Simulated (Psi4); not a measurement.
# PBE/def2-TZVPPD run of KOH (SMILES [OH][K])

Aim: the vertical electron affinity of KOH at PBE/def2-TZVPPD, from 2 runs. 

The results are computed with Psi4 1.11.

13 further runs of the same task are left out: 11 that didn't finish, 2 set aside as unsound or not needed.

### 1 The structure to begin with

KOH: 3 atoms, total charge 0, spin state singlet. SMILES: `[OH][K]`. Geometry: relaxed at PBE0-D4/def2-TZVP.

Bond lengths: O1–K2 2.210 Å, O1–H3 0.955 Å. Angles: K2–O1–H3 180.0°.

### 2 A single-point energy at PBE/def2-TZVPPD

Input file job.inp:

```
memory 1600 mb

molecule system {
  0 1
  O     -0.368800     0.046800    -0.196900
  K      1.559600    -0.315600     0.819400
  H     -1.201800     0.204000    -0.635700
  symmetry c1
  no_reorient
  no_com
}

set {
  basis def2-TZVPPD
  reference rks
  puream true
  e_convergence 1e-09
  d_convergence 1e-08
  scf_type pk
  dft_radial_points 99
  dft_spherical_points 590
}

E, wfn = energy("pbe", return_wfn=True)
print_variables()
```

Run with:

```console
$ psi4 job.inp job.out -n 1
```

job.out:

```text
Psi4 1.11 release

   => Loading Basis Set <=

    Name: DEF2-TZVPPD
    Role: ORBITAL
    Keyword: BASIS

         ---------------------------------------------------------
                                   SCF
                              RKS Reference
                        1 Threads,   1525 MiB Core
         ---------------------------------------------------------

  ==> Geometry <==

    Molecular point group: c1
    Full point group: C1

    Geometry (in Angstrom), charge = 0, multiplicity = 1:

       Center              X                  Y                   Z               Mass
    ------------   -----------------  -----------------  -----------------  -----------------
         O           -0.368800000000     0.046800000000    -0.196900000000    15.994914619570
         K            1.559600000000    -0.315600000000     0.819400000000    38.963706486400
         H           -1.201800000000     0.204000000000    -0.635700000000     1.007825032230

  Running in c1 symmetry.

  Rotational constants: A =   1253.59015  B =      0.13014  C =      0.13012 [cm^-1]
  Rotational constants: A = 37581687.15126  B =   3901.41657  C =   3901.01160 [MHz]
  Nuclear repulsion =   44.012772891835013

  Charge       = 0
  Multiplicity = 1
  Electrons    = 28
  Nalpha       = 14
  Nbeta        = 14

  ==> Algorithm <==

  SCF Algorithm Type is PK.
  DIIS enabled.
  MOM disabled.
  Fractional occupation disabled.
  Guess Type is SAD.
  Energy threshold   = 1.00e-09
  Density threshold  = 1.00e-08
  Integral threshold = 1.00e-12

  ==> Primary Basis <==

  Basis Set: DEF2-TZVPPD
    Blend: DEF2-TZVPPD
    Number of shells: 35
    Number of basis functions: 93
    Number of Cartesian functions: 103
    Spherical Harmonics?: true
    Max angular momentum: 3

  ==> DFT Potential <==

   => LibXC <=

    Version 7.1.2

   => Composite Functional: PBE <=

    PBE GGA Exchange-Correlation Functional

    Deriv               =              1
    GGA                 =           TRUE
    Meta                =          FALSE

    Exchange Hybrid     =          FALSE
    MP2 Hybrid          =          FALSE

   => Exchange Functionals <=

    1.0000     XC_GGA_X_PBE

   => Correlation Functionals <=

    1.0000     XC_GGA_C_PBE

   => LibXC Density Thresholds  <==

    XC_GGA_C_PBE:  1.00E-12
    XC_GGA_X_PBE:  1.00E-15

   => Molecular Quadrature <=

    Radial Scheme          =       TREUTLER
    Pruning Scheme         =           NONE
    Nuclear Scheme         =       TREUTLER

    Blocking Scheme        =         OCTREE
    BS radius alpha        =              1
    Pruning alpha          =              1
    Radial Points          =             99
    Spherical Points       =            590
    Total Points           =         168165
    Total Blocks           =           1341
    Max Points             =            256
    Max Functions          =             92
    Weights Tolerance      =       1.00E-15

  ==> Integral Setup <==

  Using in-core PK algorithm.
   Calculation information:
      Number of atoms:                   3
      Number of AO shells:              35
      Number of primitives:             64
      Number of atomic orbitals:       103
      Number of basis functions:        93

      Integral cutoff                 1.00e-12
      Number of threads:                 1

  Performing in-core PK
  Using 19110012 doubles for integral storage.
  We computed 188484 shell quartets total.
  Whereas there are 198765 unique shell quartets.

  ==> DiskJK: Disk-Based J/K Matrices <==

    J tasked:                  Yes
    K tasked:                   No
    wK tasked:                  No
    Memory [MiB]:              762
    Schwarz Cutoff:          1E-12

  Cached 100.0% of DFT collocation blocks in 0.372 [GiB].

  Minimum eigenvalue in the overlap matrix is 3.1746038695E-04.
  Reciprocal condition number of the overlap matrix is 5.3400136146E-05.
    Using symmetric orthogonalization.

  ==> Pre-Iterations <==

  SCF Guess: Superposition of Atomic Densities via on-the-fly atomic UHF (no occupation information).

   -------------------------
    Irrep   Nso     Nmo
   -------------------------
     A         93      93
   -------------------------
    Total      93      93
   -------------------------

  ==> Iterations <==

                        Total Energy        Delta E     RMS |[F,P]|

   @RKS iter SAD:  -675.00375003001147   -6.75004e+02   0.00000e+00
   @RKS iter   1:  -675.07260152545336   -6.88515e-02   1.13828e-02 DIIS/ADIIS
   @RKS iter   2:  -665.33492363100913    9.73768e+00   2.31147e-02 DIIS/ADIIS
   @RKS iter   3:  -675.35956010264920   -1.00246e+01   5.53975e-03 DIIS/ADIIS
   @RKS iter   4:  -675.46527309715418   -1.05713e-01   3.41353e-03 DIIS/ADIIS
   @RKS iter   5:  -675.49253489364173   -2.72618e-02   1.92344e-03 DIIS/ADIIS
   @RKS iter   6:  -675.50636714853351   -1.38323e-02   1.94000e-04 DIIS/ADIIS
   @RKS iter   7:  -675.50649894384640   -1.31795e-04   4.01674e-05 DIIS
   @RKS iter   8:  -675.50650492073873   -5.97689e-06   3.40245e-06 DIIS
   @RKS iter   9:  -675.50650495965954   -3.89208e-08   7.60836e-07 DIIS
   @RKS iter  10:  -675.50650496193509   -2.27556e-09   1.84121e-07 DIIS
   @RKS iter  11:  -675.50650496206083   -1.25738e-10   4.40440e-09 DIIS
  Energy and wave function converged.

  ==> Post-Iterations <==

   Electrons on quadrature grid:
      Ntotal   =   28.0000010158 ; deviation = 1.016e-06

    Orbital Energies [Eh]
    ---------------------

    Doubly Occupied:

       1A   -128.788298     2A    -18.597294     3A    -12.848966
       4A    -10.257496     5A    -10.257496     6A    -10.256495
       7A     -1.252548     8A     -0.735779     9A     -0.660740
      10A     -0.660740    11A     -0.646070    12A     -0.266371
      13A     -0.129129    14A     -0.129129

    Virtual:

      15A     -0.049880    16A      0.001517    17A      0.001517
      18A      0.007346    19A      0.034660    20A      0.057007
      21A      0.061199    22A      0.061199    23A      0.075014
      24A      0.075015    25A      0.081028    26A      0.106884
      27A      0.106884    28A      0.142376    29A      0.142377
      30A      0.143007    31A      0.236743    32A      0.246100
      33A      0.246100    34A      0.246560    35A      0.265584
      36A      0.265584    37A      0.311395    38A      0.323812
      39A      0.323812    40A      0.364481    41A      0.427377
      42A      0.427377    43A      0.483646    44A      0.506729
      45A      0.506729    46A      0.648378    47A      0.705366
      48A      0.705367    49A      0.770807    50A      0.770807
      51A      0.776482    52A      0.909326    53A      1.058649
      54A      1.084978    55A      1.084978    56A      1.145101
      57A      1.145101    58A      1.210353    59A      1.212702
      60A      1.212703    61A      1.366797    62A      1.616465
      63A      1.764893    64A      1.764895    65A      1.912159
      66A      1.912159    67A      2.226164    68A      2.765864
      69A      2.765864    70A      2.828005    71A      3.174750
      72A      3.277569    73A      3.277569    74A      3.447793
      75A      3.882801    76A      3.882801    77A      4.103398
      78A      4.103398    79A      4.343645    80A      5.102974
      81A      5.171796    82A      5.171796    83A      5.445190
      84A      5.445192    85A      6.397809    86A      6.397863
      87A      6.475887    88A      6.475887    89A      6.688704
      90A      6.688704    91A      7.175022    92A      7.616474
      93A     43.393466

    Final Occupation by Irrep:
              A
    DOCC [    14 ]
    NA   [    14 ]
    NB   [    14 ]

  @RKS Final Energy:  -675.50650496206083

   => Energetics <=

    Nuclear Repulsion Energy =             44.0127728918350130
    One-Electron Energy =               -1018.2012989954259865
    Two-Electron Energy =                 340.8793321190998995
    DFT Exchange-Correlation Energy =     -42.1973109775696713
    Empirical Dispersion Energy =           0.0000000000000000
    VV10 Nonlocal Energy =                  0.0000000000000000
    Total Energy =                       -675.5065049620608306

Computation Completed

Properties will be evaluated at   0.000000,   0.000000,   0.000000 [a0]

Properties computed using the SCF density matrix

 Multipole Moments:

 ------------------------------------------------------------------------------------
     Multipole            Electronic (a.u.)      Nuclear  (a.u.)        Total (a.u.)
 ------------------------------------------------------------------------------------

 L = 1.  Multiply by 2.5417464519 to convert [e a0] to [Debye]
 Dipole X            :        -45.6588226           48.1505996            2.4917771
 Dipole Y            :          9.7705187          -10.2385361           -0.4680175
 Dipole Z            :        -23.9291051           25.2423947            1.3132896
 Magnitude           :                                                    2.8552973

 ------------------------------------------------------------------------------------

	total time  =          8 seconds =       0.13 minutes

  Variable Map:
  ----------------------------------------------------------------------------
  "CURRENT ENERGY"              =>    -675.506504962061
  "CURRENT REFERENCE ENERGY"    =>    -675.506504962061
  "DD SOLVATION ENERGY"         =>       0.000000000000
  "DFT FUNCTIONAL TOTAL ENERGY" =>    -675.506504962061
  "DFT TOTAL ENERGY"            =>    -675.506504962061
  "DFT VV10 ENERGY"             =>       0.000000000000
  "DFT XC ENERGY"               =>     -42.197310977570
  "GRID ELECTRONS ALPHA"        =>      14.000000507918
  "GRID ELECTRONS BETA"         =>      14.000000507918
  "GRID ELECTRONS TOTAL"        =>      28.000001015836
  "NUCLEAR REPULSION ENERGY"    =>      44.012772891835
  "ONE-ELECTRON ENERGY"         =>   -1018.201298995426
  "PCM POLARIZATION ENERGY"     =>       0.000000000000
  "PE ENERGY"                   =>       0.000000000000
  "SCF ITERATION ENERGY"        =>    -675.506504962061
  "SCF ITERATIONS"              =>      11.000000000000
  "SCF TOTAL ENERGY"            =>    -675.506504962061
  "TWO-ELECTRON ENERGY"         =>     340.879332119100
  "XC GRID RADIAL POINTS"       =>      99.000000000000
  "XC GRID SPHERICAL POINTS"    =>     590.000000000000
  "XC GRID TOTAL POINTS"        =>  168165.000000000000

  Array Variable Map:
  ----------------------------------------------------------------------------
  "CURRENT DIPOLE"              =>       2.491777060380 ... 1.313289582881 1 by 3
  "SCF DIPOLE"                  =>       2.491777060380 ... 1.313289582881 1 by 3
  "SCF TOTAL ENERGIES"          =>    -675.003750030011 ... -675.506504962061 1 by 12

    Psi4 run time: 0:00:08.35
```

Wall time 9.9 s (1 thread of Intel Xeon Platinum 8259CL at 2.50GHz (Skylake/Cascade Lake), shared host); peak memory 0.77 GiB.

[end of part 1 of 2]
